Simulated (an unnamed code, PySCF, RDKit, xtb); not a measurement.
**GeSi2H2F: a search for the lowest isomer**

Given the formula GeSi2H2F (odd number of electrons) and nothing else, which arrangement of the atoms is the most stable in the gas at 298.15 K, and what are its properties?

The funnel: GFN2-xTB relaxations, single points with a density functional, relaxations at r2SCAN-D4/def2-SVP, harmonic vibrations, and a last energy at a higher level. All values are calculated.

7 further runs of the same task are left out: 1 for a known fault of the program, 1 that didn't finish, 5 set aside as unsound or not needed.

## Step 1: Drawing up candidates

All bonding patterns within simple valence rules are listed by program: one Lewis structure each, at most two rings and one unusual centre or charged pair. O–O, O–halogen and N–halogen bonds and N–N–N chains are not drawn. That gives 30 candidates.

c012 [F][GeH][SiH]=[Si]; c014 [F][Ge]1=[SiH][SiH]1; c061 [F][Ge]#[Si][SiH2]; c121 [F][GeH2][Si]#[Si]; c194 F[Si]([SiH2])=[Ge]; c206 F[Si][SiH]=[GeH]; c239 F[Si@@H]1[Si]=[GeH]1; c283 F[Si]1=[Si][GeH2]1; c328 F/[Si]=[GeH]/[SiH]; c346 F/[Si]=[GeH]\[SiH]; c348 [F][Ge]([SiH])=[SiH]; c480 F[Si@@H]1[SiH]=[Ge]1; c522 F[SiH]=[Ge]=[SiH]; c523 F[SiH][Si]#[GeH]; c527 F[SiH2][Si]#[Ge]; c566 [F][Ge](=[Si])[SiH2]; c604 F[Si]1=[GeH][SiH]1; c635 F[SiH][GeH]=[Si]; c654 F[SiH2][Ge]#[Si]; c656 [F][Ge]1=[Si][SiH2]1; c693 F[SiH][SiH]=[Ge]; c739 F[Si]=[Si]=[GeH2]; c744 F[Si]1=[Ge][SiH2]1; c769 [F][GeH]1[Si]=[SiH]1; c820 F[Si]#[Ge][SiH2]; c878 [F][GeH]=[Si]=[SiH]; c968 F[Si]([SiH])=[GeH]; c969 [F]/[Ge]=[SiH]\[SiH]; c986 [F]/[Ge]=[SiH]/[SiH]; c988 F[Si](=[Si])[GeH2].

Candidates are built by distance geometry, with a force field where one applies, in up to four conformers (letters a to d). 6 starts with atoms placed at random are added, to find patterns that the rules miss.

## Step 2: Cheap relaxation of all starts

All 75 starts are relaxed the same way. One of them, c012b (enumerated, embedded by distance geometry and UFF), in full:

The input, start.xyz:

```xyz
6
c012b
F     -1.188080     2.179446     0.497524
Ge     0.199318     2.558303    -0.543087
Si     1.781266     0.827708    -0.321902
Si     1.136101    -1.068557    -0.137276
H      0.831493     3.859233    -0.166149
H      3.045000     1.054535    -0.963135
```

On the command line:

```console
$ xtb start.xyz --gfn 2 --opt --uhf 1
```

The log of the run, cut to the lines that bear on the results:

```text
* xtb version 6.7.1
[...]
          :  # basis functions                  36          :
[...]
          :  # electrons                        21          :
[...]
          :  Hamiltonian                  GFN2-xTB          :
[...]
          :  net charge                          0          :
          :  unpaired electrons                  1          :
[...]
   *** convergence criteria satisfied after 19 iterations ***
[...]
   *** GEOMETRY OPTIMIZATION CONVERGED AFTER 43 ITERATIONS ***
[...]
   *** convergence criteria satisfied after 3 iterations ***
[...]
         ::                     SUMMARY                     ::
         :::::::::::::::::::::::::::::::::::::::::::::::::::::
         :: total energy             -11.113505614249 Eh    ::
         :: gradient norm              0.000376684431 Eh/a0 ::
         :: HOMO-LUMO gap              0.580088440308 eV    ::
         ::.................................................::
         :: SCC energy               -11.133732993602 Eh    ::
         :: -> isotropic ES            0.029448377435 Eh    ::
         :: -> anisotropic ES         -0.024036825818 Eh    ::
         :: -> anisotropic XC         -0.023232111837 Eh    ::
         :: -> dispersion             -0.009433858881 Eh    ::
         :: repulsion energy           0.020227379353 Eh    ::
         :: add. restraining           0.000000000000 Eh    ::
         :: total charge              -0.000000000000 e     ::
         :::::::::::::::::::::::::::::::::::::::::::::::::::::
[...]
        11        1.0000           -0.2915617              -7.9338 (HOMO)
        12        0.0000           -0.2702438              -7.3537 (LUMO)
[...]
     #   Z          covCN         q      C6AA      α(0)
     1   9 F        0.697    -0.433    13.966     4.412
     2  32 Ge       1.985     0.317   247.147    32.806
     3  14 Si       2.734     0.335   182.218    29.645
     4  14 Si       0.958     0.320   226.994    32.736
     5   1 H        0.418    -0.411   106.273    18.232
     6   1 H        0.904    -0.127     6.641     4.032
[...]
     #   Z sym  total        # sym  WBO       # sym  WBO       # sym  WBO
 ---------------------------------------------------------------------------
     1   9 F    1.001 --     2 Ge   0.987
     2  32 Ge   2.629 --     1 F    0.987     5 H    0.773     3 Si   0.683
                             4 Si   0.129
     3  14 Si   3.276 --     4 Si   1.682     6 H    0.870     2 Ge   0.683
     4  14 Si   1.882 --     3 Si   1.682     2 Ge   0.129
     5   1 H    0.831 --     2 Ge   0.773
     6   1 H    0.984 --     3 Si   0.870
 ---------------------------------------------------------------------------
[...]
molecular dipole:
                 x           y           z       tot (Debye)
 q only:        1.190      -1.982      -0.038
   full:        0.431      -0.898      -0.882       3.382
molecular quadrupole (traceless):
[...]
          | TOTAL ENERGY              -11.113505614249 Eh   |
          | GRADIENT NORM               0.000376684431 Eh/α |
          | HOMO-LUMO GAP               0.580088440308 eV   |
           -------------------------------------------------
[...]
```

## Step 3: What the search left

72 of the 75 relaxations converged; 24 ended on a minimum already found. 48 distinct structures remain, the lowest 22 here:

```csv
label,start,SMILES after,spin,energy (kcal/mol),note
c527a,drawn,F[SiH2][Si]#[Ge],doublet,0.0,
c656b,drawn,[F][Ge][Si][SiH2] ‡,doublet,3.8,bonds changed
c656a,drawn,[F][Ge][Si][SiH2] ‡,doublet,3.9,bonds changed
c656c,drawn,[F][Ge][Si][SiH2] ‡,doublet,3.9,bonds changed
c566a,drawn,[F][Ge][Si][SiH2] ‡,doublet,5.0,bonds changed
c061b,drawn,[F][Ge][Si][SiH2] ‡,doublet,5.0,
c061a,drawn,[F][Ge][Si][SiH2] ‡,doublet,5.2,
c744a,drawn,[F][Si][Ge][SiH2] ‡,doublet,6.1,bonds changed
c820a,drawn,[F][Si][Ge][SiH2] ‡,doublet,6.1,
c744b,drawn,[F][Si][Ge][SiH2] ‡,doublet,6.1,bonds changed
c878b,drawn,[F][GeH][Si][SiH] ‡,doublet,6.8,
c012b,drawn and random,[F][GeH][SiH]=[Si],doublet,8.9,
c635d,drawn,[F][SiH]1[Si][GeH]1 ‡,doublet,9.1,bonds changed
c542,random,[F][GeH][SiH]=[Si],doublet,9.3,
c523a,drawn,[F][SiH][Si][GeH] ‡,doublet,9.3,
c969a,drawn,[F][Ge][SiH][SiH] ‡,doublet,9.8,
c986a,drawn,[F][Ge][SiH][SiH] ‡,doublet,10.0,
c014c,drawn,[F][Ge][SiH][SiH],doublet,10.1,bonds changed
c014a,drawn,[F][Ge][SiH][SiH],doublet,10.1,bonds changed
c769b,drawn,[F][GeH][Si][SiH] ‡,doublet,10.2,bonds changed
c523b,drawn,[F][SiH][Si][GeH] ‡,doublet,10.4,
c480a,drawn,F[Si@@H]1[SiH]=[Ge]1,doublet,10.9,
```

‡ marks the bonded skeleton alone, with all bonds drawn single: no Lewis structure was assigned that passes a check against the bond lengths.

GFN2-xTB has no spin polarisation, so it can't rank spin states and is rough for open shells.

## Step 4: Single points on the low minima

A choice of the minima (the low ones first, few conformers of a pattern, up to a cap) and the lowest that fell apart get a single point at r2SCAN-D4/def2-SVP on the tight-binding geometry, and one at HF/STO-3G for comparison. Within 30 kcal/mol but not screened, among others: c656c, c566a, c061b, c061a, c744b, c480a, c206b, c968a, c635c, c206c and 20 more. The first, c527a:

The input, input.yaml:

```yaml
crystal:
  periodic: [false, false, false]
  atoms:
    - {symbol: F, position_ang: [0.071456, -0.406276, 1.165413]}
    - {symbol: Ge, position_ang: [3.426818, 0.867273, -2.324768]}
    - {symbol: Si, position_ang: [-0.439561, -0.234970, -0.373492]}
    - {symbol: Si, position_ang: [1.483723, 0.329212, -1.454768]}
    - {symbol: H, position_ang: [-1.058256, -1.542140, -0.640335]}
    - {symbol: H, position_ang: [-1.506854, 0.768372, -0.235633]}
basis:
  gaussian:
    orbitals: def2-SVP
hamiltonian:
  xc: r2scan
  dispersion: d4
output:
  orbitals: {seedname: orbitals}
magnetization:
  spin_polarized: true
  initial_magnetization: 1
scf:
  lower_state_search: off
```

On the command line:

```console
$ dft run input.yaml --threads 2 --pin off --max-ram 4350MiB --events-out events.jsonl --progress --plain --runs-dir runs
```

The log of the run, cut to the lines that bear on the results:

```text
Warning: RAYON_NUM_THREADS=2 ignored (pool sized by the plan → 2); use --threads N
Functional definition: r2SCAN
  name "r2SCAN"
[...]
1007 factors; their error is unknown
[...]
mean field -75004.90065810 eV, -2756.3792590375 hartree, gradient 2.3e-6 eV, S^2 0.758303; 0 other end points of the search recorded, 0 dependent functions left out
reference -75004.90066929 eV, -2756.3792594488 hartree; 36, 35 occupied and 56, 57 virtual orbitals, 1007 factors
Total energy: -75004.93832864 eV, -2756.3806434042 hartree
Checks for a lower state left out: stability, starts, cluster_reference, orbital_swaps, neighbouring_geometries, increment
```

Run time: 7.2 s. Hardware: 2 threads of Intel Xeon Platinum 8375C at 2.90GHz (Ice Lake), shared host; peak memory 0.19 GiB.

Relative energies in kcal/mol, each column from its lowest structure that stays in one piece:

```csv
label,SMILES,spin,GFN2-xTB,HF/STO-3G,r2SCAN-D4/def2-SVP
c527a,F[SiH2][Si]#[Ge],doublet,0.0,0.0,0.0
c820a,[F][Si][Ge][SiH2] ‡,doublet,6.1,3.1,7.8
c744a,[F][Si][Ge][SiH2] ‡,doublet,6.1,4.1,9.1
c635d,[F][SiH]1[Si][GeH]1 ‡,doublet,9.1,17.5,10.9
c523b,[F][SiH][Si][GeH] ‡,doublet,10.4,37.5,17.0
c523a,[F][SiH][Si][GeH] ‡,doublet,9.3,34.6,17.1
c656b,[F][Ge][Si][SiH2] ‡,doublet,3.8,29.1,18.1
c656a,[F][Ge][Si][SiH2] ‡,doublet,3.9,27.8,19.1
c986a,[F][Ge][SiH][SiH] ‡,doublet,10.0,17.1,28.6
c014a,[F][Ge][SiH][SiH],doublet,10.1,47.8,29.5
c014c,[F][Ge][SiH][SiH],doublet,10.1,49.1,30.4
c969a,[F][Ge][SiH][SiH] ‡,doublet,9.8,21.3,30.9
c542,[F][GeH][SiH]=[Si],doublet,9.3,71.1,41.5
c238,F[Si][Ge][Si].[H][H],doublet,52.9,57.3,42.7
c769b,[F][GeH][Si][SiH] ‡,doublet,10.2,90.1,46.5
c878b,[F][GeH][Si][SiH] ‡,doublet,6.8,71.9,48.6
c012b,[F][GeH][SiH]=[Si],doublet,8.9,68.9,53.0
```

‡ marks the bonded skeleton alone, with all bonds drawn single: no Lewis structure was assigned that passes a check against the bond lengths.

Measured from c527a, GFN2-xTB misplaces c012b by 44 kcal/mol against r2SCAN-D4/def2-SVP, so minima dropped on its energies alone could hide the lowest isomer.

## Step 5: A second chance for lost patterns

Some ordinary bonding patterns rearranged or fell apart under GFN2-xTB. Their starts are relaxed at r2SCAN-D4/def2-SVP instead (label ending in r). The first, c014ar:

The input, input.yaml:

```yaml
crystal:
  periodic: [false, false, false]
  atoms:
    - symbol: F
      position_ang: [-2.234025, -0.166888, 0.790844]
    - symbol: Ge
      position_ang: [-0.850478, 0.419268, -0.167745]
    - symbol: Si
      position_ang: [0.939428, 0.898218, -1.413966]
    - symbol: Si
      position_ang: [0.626086, -1.259031, -0.909603]
    - symbol: H
      position_ang: [1.852039, 1.831051, -2.111663]
    - symbol: H
      position_ang: [1.598301, -1.949755, -0.125913]
basis:
  gaussian: {orbitals: def2-SVP}
output: {orbitals: {seedname: orbitals}}
relax: {f_tol: 0.01}
magnetization: {spin_polarized: true, initial_magnetization: 1}
hamiltonian: {xc: {name: r2SCAN}, dispersion: d4}
```

On the command line:

```console
$ dft run input.yaml --threads 2 --pin off --max-ram 4350MiB --events-out events.jsonl --progress --plain --runs-dir runs
```

The log of the run, cut to the lines that bear on the results:

```text
Warning: RAYON_NUM_THREADS=2 ignored (pool sized by the plan → 2); use --threads N
[...]
[... 2 set-up lines as earlier in the session ...]
[...]
1007 factors; their error is unknown
[...]
mean field -75003.29131073 eV, -2756.3201166124 hartree, gradient 1.6e-5 eV, S^2 0.791734; 5 other end points of the search recorded, 0 dependent functions left out
[...]
reference -75003.29132179 eV, -2756.3201170188 hartree; 36, 35 occupied and 56, 57 virtual orbitals, 1007 factors
relax step   1: F+E_penalty+E_count = -75003.33250320 eV  Δ(F+E_penalty+E_count) = +0.000e0 eV  max|allowed force component| = 9.981e-1 eV/Å  Δτ_max = 0.0000 Å  (101 SCF iters, accepted)
[...]
relax step   5: F+E_penalty+E_count = -75004.01473230 eV  Δ(F+E_penalty+E_count) = -9.282e-2 eV  max|allowed force component| = 1.481e0 eV/Å  Δτ_max = 0.1953 Å  (54 SCF iters, accepted)
[...]
1007 factors; their error is unknown
[...]
mean field -75004.35406134 eV, -2756.3591719771 hartree, gradient 2.0e-5 eV, S^2 0.763293; 3 other end points of the search recorded, 0 dependent functions left out
[...]
reference -75004.35407226 eV, -2756.3591723783 hartree; 36, 35 occupied and 56, 57 virtual orbitals, 1007 factors
Total energy: -75004.39531404 eV, -2756.3606879857 hartree
Atom 0 at    -2.372177     0.117227     0.054901 Å, force     0.000681    -0.000509    -0.000666 eV/Å
Atom 1 at    -0.689653     0.400837     0.527300 Å, force    -0.000573     0.001663     0.001532 eV/Å
Atom 2 at     0.932723     0.971018    -1.145956 Å, force    -0.001595     0.000931    -0.001800 eV/Å
Atom 3 at     1.036299    -1.038348    -0.312725 Å, force     0.001622    -0.002425    -0.000280 eV/Å
Atom 4 at     1.406282     1.692884    -2.374192 Å, force     0.000488     0.000223     0.000919 eV/Å
Atom 5 at     1.617877    -2.370756    -0.687374 Å, force    -0.000623     0.000116     0.000296 eV/Å
Dipole moment:     0.467226    -0.013863    -0.091662 e Å
```

Run time: 87 s. Hardware: 2 threads of Intel Xeon Platinum 8375C at 2.90GHz (Ice Lake), shared host; peak memory 0.27 GiB.

Energies at r2SCAN-D4/def2-SVP after that relaxation, from the lowest structure of the screen (which was not relaxed at this level):

```csv
label,SMILES,spin,energy (kcal/mol)
c014ar,[F][Ge]1[SiH][SiH]1 ‡,doublet,12.5
c121ar,[F][GeH2][Si]#[Si],doublet,27.8
c283ar,[F][Si]1[Si][GeH2]1 ‡,doublet,4.4
c522ar,[F][Si]1[H][Ge]12[H][Si]2 ‡,doublet,23.4
c654ar,F[SiH2][Ge]#[Si],doublet,-0.9
```

‡ marks the bonded skeleton alone, with all bonds drawn single: no Lewis structure was assigned that passes a check against the bond lengths.

## Step 6: Refinement at r2SCAN-D4/def2-SVP

6 candidates are relaxed at r2SCAN-D4/def2-SVP (chosen among the lowest in one piece). The first, c654ar:

The input, input.yaml:

```yaml
crystal:
  periodic: [false, false, false]
  atoms:
    - {symbol: F, position_ang: [-0.331991, -0.280437, 1.380299]}
    - {symbol: Ge, position_ang: [1.682392, 0.157433, -1.240046]}
    - {symbol: Si, position_ang: [-0.437703, -0.156429, -0.239589]}
    - {symbol: Si, position_ang: [3.483428, 0.451738, -2.453879]}
    - {symbol: H, position_ang: [-1.023800, -1.421079, -0.764375]}
    - {symbol: H, position_ang: [-1.290144, 1.022092, -0.559909]}
basis:
  gaussian: {orbitals: def2-SVP}
magnetization: {spin_polarized: true, initial_magnetization: 1}
hamiltonian: {xc: {name: r2SCAN}, dispersion: d4}
relax: {f_tol: 0.003}
```

On the command line:

```console
$ dft run input.yaml --threads 2 --pin off --max-ram 4350MiB --events-out events.jsonl --progress --plain --runs-dir runs
```

The log of the run, cut to the lines that bear on the results:

```text
Warning: RAYON_NUM_THREADS=2 ignored (pool sized by the plan → 2); use --threads N
[...]
[... 2 set-up lines as earlier in the session ...]
[...]
1007 factors; their error is unknown
[...]
mean field -75004.94188880 eV, -2756.3807742376 hartree, gradient 2.6e-7 eV, S^2 0.756142; 5 other end points of the search recorded, 0 dependent functions left out
[...]
reference -75004.94189963 eV, -2756.3807746358 hartree; 36, 35 occupied and 56, 57 virtual orbitals, 1007 factors
relax step   1: F+E_penalty+E_count = -75004.97918008 eV  Δ(F+E_penalty+E_count) = +0.000e0 eV  max|allowed force component| = 5.468e-3 eV/Å  Δτ_max = 0.0000 Å  (200 SCF iters, accepted)
[...]
relax step   2: F+E_penalty+E_count = -75004.97918251 eV  Δ(F+E_penalty+E_count) = -2.436e-6 eV  max|allowed force component| = 1.239e-3 eV/Å  Δτ_max = 0.0004 Å  (54 SCF iters, accepted)
1007 factors; their error is unknown
[...]
mean field -75004.94189009 eV, -2756.3807742852 hartree, gradient 5.3e-6 eV, S^2 0.756140; 6 other end points of the search recorded, 0 dependent functions left out
[...]
reference -75004.94190092 eV, -2756.3807746834 hartree; 36, 35 occupied and 56, 57 virtual orbitals, 1007 factors
Total energy: -75004.97919335 eV, -2756.3821451546 hartree
Atom 0 at    -0.332297    -0.280446     1.380297 Å, force     0.000505     0.000058    -0.001135 eV/Å
Atom 1 at     1.682667     0.157495    -1.239815 Å, force     0.000199    -0.000252     0.001239 eV/Å
Atom 2 at    -0.437287    -0.156511    -0.239614 Å, force    -0.000634    -0.000178     0.000969 eV/Å
Atom 3 at     3.483052     0.451810    -2.453991 Å, force    -0.000624     0.000087    -0.000334 eV/Å
Atom 4 at    -1.024050    -1.420895    -0.764312 Å, force     0.000333    -0.000400    -0.000282 eV/Å
Atom 5 at    -1.289903     1.021865    -0.560064 Å, force     0.000222     0.000685    -0.000458 eV/Å
Dipole moment:    -0.219058    -0.009017    -0.174449 e Å
```

Run time: 44 s. Hardware: 2 threads of Intel Xeon Platinum 8375C at 2.90GHz (Ice Lake), shared host; peak memory 0.28 GiB.

After the run. Bond lengths: F1–Si3 1.628 Å, Ge2–Si3 2.365 Å, Ge2–Si4 2.191 Å, Si3–H5 1.489 Å, Si3–H6 1.489 Å. Angles: F1–Si3–Ge2 111.9°, Si3–Ge2–Si4 171.3°, F1–Si3–H5 108.1°, F1–Si3–H6 108.1°, Ge2–Si3–H5 108.5°, Ge2–Si3–H6 108.5°, H5–Si3–H6 111.7°.

## Step 7: The relaxed candidates

```csv
label,spin,r2SCAN-D4/def2-SVP (kcal/mol),"r2SCAN-D4/def2-SVP, relaxed (kcal/mol)",time,note
c635d,doublet,10.9,0.0,1.7 min,H-bridged
c820a,doublet,7.8,2.4,2.2 min,rearranged to F[Si]1=[Ge][SiH2]1
c744a,doublet,9.1,2.4,2.2 min,same minimum as c820a
c527a,doublet,0.0,6.0,6.9 min,
c654ar,doublet,-0.9,9.9,44 s,
c283ar,doublet,4.4,15.2,29 s,
```

c635d: Bond lengths: F1–Si3 1.632 Å, Ge2–Si4 2.400 Å, Si3–Si4 2.279 Å, Si3–H5 1.491 Å, Si4–H6 1.654 Å. Angles: F1–Si3–Si4 116.1°, Ge2–Si4–Si3 65.9°, F1–Si3–H5 105.6°, Si4–Si3–H5 134.3°, Ge2–Si4–H6 50.1°, Si3–Si4–H6 77.8°. A long bond or contact: Ge2–Si3 2.545 Å. H6 bridges Si4 and Ge2 (1.654 and 1.845 Å).

c820a: Bond lengths: F1–Si3 1.626 Å, Ge2–Si3 2.240 Å, Si3–Si4 2.293 Å, Si4–H5 1.499 Å, Si4–H6 1.500 Å. Angles: F1–Si3–Ge2 153.8°, F1–Si3–Si4 136.8°, Ge2–Si3–Si4 66.7°, Si3–Si4–H5 134.5°, Si3–Si4–H6 110.4°, H5–Si4–H6 107.3°. A long bond or contact: Ge2–Si4 2.493 Å.

c744a: Bond lengths: F1–Si3 1.626 Å, Ge2–Si3 2.241 Å, Si3–Si4 2.293 Å, Si4–H5 1.499 Å, Si4–H6 1.500 Å. Angles: F1–Si3–Ge2 153.9°, F1–Si3–Si4 136.8°, Ge2–Si3–Si4 66.7°, Si3–Si4–H5 134.4°, Si3–Si4–H6 110.5°, H5–Si4–H6 107.3°. A long bond or contact: Ge2–Si4 2.494 Å.

c527a: Bond lengths: F1–Si3 1.631 Å, Ge2–Si4 2.239 Å, Si3–Si4 2.326 Å, Si3–H5 1.492 Å, Si3–H6 1.492 Å. Angles: F1–Si3–Si4 112.7°, Ge2–Si4–Si3 132.2°, F1–Si3–H5 107.5°, F1–Si3–H6 107.5°, Si4–Si3–H5 109.0°, Si4–Si3–H6 109.0°, H5–Si3–H6 111.3°.

## Step 8: Vibrations and thermal terms

The lowest few in one piece go on as finalists (c654ar, c283ar drop out). Harmonic vibrations at r2SCAN-D4/def2-SVP test each finalist and give the zero-point energy and the thermal terms. The first, c635d:

The input, input.yaml:

```yaml
crystal:
  periodic: [false, false, false]
  atoms:
    - {symbol: F, position_ang: [-1.542350, 1.110044, -0.221319]}
    - {symbol: Ge, position_ang: [1.278234, 0.381814, -2.247807]}
    - {symbol: Si, position_ang: [-0.421988, -0.062476, -0.406248]}
    - {symbol: Si, position_ang: [1.723363, 0.509196, 0.107348]}
    - {symbol: H, position_ang: [-1.182876, -1.345192, -0.422011]}
    - {symbol: H, position_ang: [1.938523, -0.746882, -0.946609]}
basis:
  gaussian:
    orbitals: def2-SVP
magnetization:
  spin_polarized: true
  initial_magnetization: 1
hamiltonian:
  xc: {name: r2SCAN}
  dispersion: d4
scf:
  lower_state_search: off
phonons: {}
```

On the command line:

```console
$ dft run input.yaml --threads 2 --pin off --max-ram 4350MiB --events-out events.jsonl --progress --plain --runs-dir runs
```

The log of the run, cut to the lines that bear on the results:

```text
Warning: RAYON_NUM_THREADS=2 ignored (pool sized by the plan → 2); use --threads N
[... 2 set-up lines as earlier in the session ...]
[...]
1007 factors; their error is unknown
[...]
mean field -75005.36780885 eV, -2756.3964265110 hartree, gradient 5.9e-6 eV, S^2 0.761052; 0 other end points of the search recorded, 0 dependent functions left out
[...]
reference -75005.36781949 eV, -2756.3964269019 hartree; 36, 35 occupied and 56, 57 virtual orbitals, 1007 factors
[...]
1007 factors; their error is unknown
[...]
mean field -75005.36775639 eV, -2756.3964245829 hartree, gradient 1.6e-6 eV, S^2 0.761050; 0 other end points of the search recorded, 0 dependent functions left out
[...]
reference -75005.36776703 eV, -2756.3964249740 hartree; 36, 35 occupied and 56, 57 virtual orbitals, 1007 factors
[...]
1007 factors; their error is unknown
[...]
reference -75005.36782767 eV, -2756.3964272025 hartree; 36, 35 occupied and 56, 57 virtual orbitals, 1007 factors
Total energy: -75005.40865214 eV, -2756.3979274742 hartree
Atom 0 at    -1.542350     1.110044    -0.221319 Å, force     0.000922    -0.000851    -0.000888 eV/Å
Atom 1 at     1.278234     0.381814    -2.247807 Å, force    -0.000397     0.000256     0.001037 eV/Å
Atom 2 at    -0.421988    -0.062476    -0.406248 Å, force    -0.000742     0.001909     0.000639 eV/Å
Atom 3 at     1.723363     0.509196     0.107348 Å, force     0.000391    -0.000815    -0.000972 eV/Å
Atom 4 at    -1.182876    -1.345192    -0.422011 Å, force    -0.000398    -0.000968     0.000039 eV/Å
Atom 5 at     1.938523    -0.746882    -0.946609 Å, force     0.000224     0.000470     0.000145 eV/Å
Dipole moment:     0.068026    -0.175556    -0.051148 e Å
Vibrations: 125.23 165.52 260.69 312.22 398.23 429.50 548.38 817.60 881.08 954.38 1532.06 2216.22 cm⁻¹, zero-point energy 0.535679 eV
Checks for a lower state left out: stability, starts, cluster_reference, orbital_swaps, neighbouring_geometries, increment
```

Run time: 76 s. Hardware: 2 threads of Intel Xeon Platinum 8375C at 2.90GHz (Ice Lake), shared host; peak memory 0.17 GiB.

## Step 9: Thermal terms of the finalists

At 298.15 K and 1 atm, ideal gas, rigid rotor and harmonic oscillator:

```csv
label,SMILES,spin,point group,lowest mode (cm⁻¹),zero-point (kcal/mol),G − E (kcal/mol)
c635d,[F][SiH]1[Si]2[H][Ge]21 ‡,doublet,C1,125,12.4,-8.0
c820a,F[Si]1=[Ge][SiH2]1,doublet,C1,80,12.6,-8.1
c527a,F[SiH2][Si]#[Ge],doublet,Cs,15,13.3,-8.5
```

Chiral structures get −RT ln 2 for their mirror image.

‡ marks the bonded skeleton alone, with all bonds drawn single: no Lewis structure was assigned that passes a check against the bond lengths.

[end of part 1 of 2]
